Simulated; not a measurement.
# H7NSSiSn: ladder of methods at one geometry

Wanted for H7NSSiSn: a ladder of methods at one geometry. SMILES: S[SiH2][NH][SnH3].

Program: an electronic-structure code through its Python package. The levels of theory stand in the script. These are calculated values, not measurements.

## Step 1: Starting point

Bond lengths: S1–Si2 2.080 Å, Si2–N3 1.797 Å, N3–Sn4 2.044 Å, S1–H5 1.432 Å, Si2–H6 1.473 Å, Si2–H7 1.492 Å, N3–H8 1.094 Å, Sn4–H9 1.798 Å, Sn4–H10 1.677 Å, Sn4–H11 1.764 Å. Angles (14 of 16 angles, heavy atoms first): S1–Si2–N3 109.1°, Si2–N3–Sn4 106.9°, S1–Si2–H6 108.2°, S1–Si2–H7 110.7°, N3–Si2–H6 110.3°, N3–Si2–H7 111.0°, Si2–S1–H5 94.9°, Si2–N3–H8 102.9°, Sn4–N3–H8 104.3°, N3–Sn4–H9 105.2°, N3–Sn4–H10 112.5°, N3–Sn4–H11 108.1°, H6–Si2–H7 107.5°, H9–Sn4–H10 110.9°.

No structure file is read: the coordinates are typed or built in the script.

## Step 2: Script

The input, run_methods.py:

```python
# -*- coding: utf-8 -*-
"""One geometry of H7NSSiSn, method by method."""

import dft as az

GEOMETRY = """
S    -1.19920    2.08940    0.89810
Si    0.42900    0.82050    1.15390
N    -0.09470   -0.87310    0.85800
Sn   -0.16970   -1.12650   -1.16900
H    -1.24440    1.94290   -0.52580
H     0.91840    0.97090    2.53490
H     1.54310    1.20250    0.23780
H     0.77640   -1.45580    1.17020
H    -1.68130   -0.30650   -1.69240
H     1.16590   -0.47480   -1.94620
H    -0.37810   -2.84650   -1.49890
"""

h7nssisn = az.Crystal.molecule()
for line in GEOMETRY.strip().splitlines():
    symbol, *xyz = line.split()
    h7nssisn = h7nssisn.atom(symbol, [float(v) for v in xyz])

setup = h7nssisn.calculation().basis(gaussian="def2-SVP")

methods = ["mp2", "ccsd", "ccsd_t"]
reports = [setup.correlation(m).run().report for m in methods]
print(f"Hartree-Fock reference {reports[0]['reference_energy_ev'] / 27.211386246:.6f} Ha")
best = reports[-1]["free_energy_ev"] - reports[-1]["reference_energy_ev"]
for method, each in zip(methods, reports):
    gained = each["free_energy_ev"] - each["reference_energy_ev"]
    print(f"{method:8s} total {each['free_energy_ev'] / 27.211386246:.6f} Ha  correlation {gained:9.4f} eV  ({100 * gained / best:.1f} % of the last)")
```

## Step 3: What the engine is handed

The package turns the script's settings into the engine's input (first run):

```yaml
crystal:
  periodic: [false, false, false]
  atoms:
    - { symbol: S, position_ang: [-1.1992, 2.0894, 0.8981] }
    - { symbol: Si, position_ang: [0.429, 0.8205, 1.1539] }
    - { symbol: "N", position_ang: [-0.0947, -0.8731, 0.858] }
    - { symbol: Sn, position_ang: [-0.1697, -1.1265, -1.169] }
    - { symbol: H, position_ang: [-1.2444, 1.9429, -0.5258] }
    - { symbol: H, position_ang: [0.9184, 0.9709, 2.5349] }
    - { symbol: H, position_ang: [1.5431, 1.2025, 0.2378] }
    - { symbol: H, position_ang: [0.7764, -1.4558, 1.1702] }
    - { symbol: H, position_ang: [-1.6813, -0.3065, -1.6924] }
    - { symbol: H, position_ang: [1.1659, -0.4748, -1.9462] }
    - { symbol: H, position_ang: [-0.3781, -2.8465, -1.4989] }
basis:
  gaussian:
    orbitals: def2-SVP
correlation:
  method: mp2
```

## Step 4: Running it

Started as:

```sh
> python run_methods.py
```

The program printed:

```text
Hartree-Fock reference -958.068504 Ha
mp2      total -958.599225 Ha  correlation  -14.4417 eV  (87.2 % of the last)
ccsd     total -958.659333 Ha  correlation  -16.0773 eV  (97.1 % of the last)
ccsd_t   total -958.677241 Ha  correlation  -16.5646 eV  (100.0 % of the last)
```

It took 42 s on 1 thread of Arm Neoverse V1, shared host; peak memory 0.6 GiB.

## Step 5: What changed from run to run

The engine's inputs for the other runs:

Run 2, against run 1:

```diff
@@ -19 +19 @@
-  method: mp2
+  method: ccsd
```

Run 3, against run 1:

```diff
@@ -19 +19 @@
-  method: mp2
+  method: ccsd_t
```

Lines on the test bed's own set-up are left out of the output.

A comment line of the script is reworded here; the code is as run.

## Step 6: What each run gave

One row for each of the 3 runs:

| run | method | energy (eV) | iterations in all | CPU time (s) |
| --- | --- | --- | --- | --- |
| 1 | mp2 | -26084.8138 | 11 | 2.7 |
| 2 | ccsd | -26086.4494 | 17 | 13 |
| 3 | ccsd_t | -26086.9367 | 17 | 26 |

Correlation energies (total less mean field):

| method | correlation (eV) | share of the last | miss against the last (eV) | CPU time (s) |
| --- | --- | --- | --- | --- |
| mp2 | -14.442 | 87.2 % | +2.123 | 2.7 |
| ccsd | -16.077 | 97.1 % | +0.487 | 13 |
| ccsd_t | -16.565 | 100.0 % | +0.000 | 26 |

## Step 7: Outcome

| quantity | value |
| --- | --- |
| runs compared | 3 |
| correlation energy, last run | -16.565 eV |

What this shows: mp2 catches 87 % of the correlation energy of ccsd_t. In CPU time, run 3 (ccsd_t) cost about 9.3 times as much as run 1 (mp2). What to keep in mind:
- The geometry is a force-field or estimated start, not a minimum of this method, and the basis set is short of its limit. A lower total doesn't mark the better method: functionals have no common bound, and MP2 and coupled cluster aren't variational.
- def2 sets replace the cores of elements past krypton by effective core potentials.
- Inner cores stay frozen; a filled d shell under the valence of the heavier atoms is correlated with it.
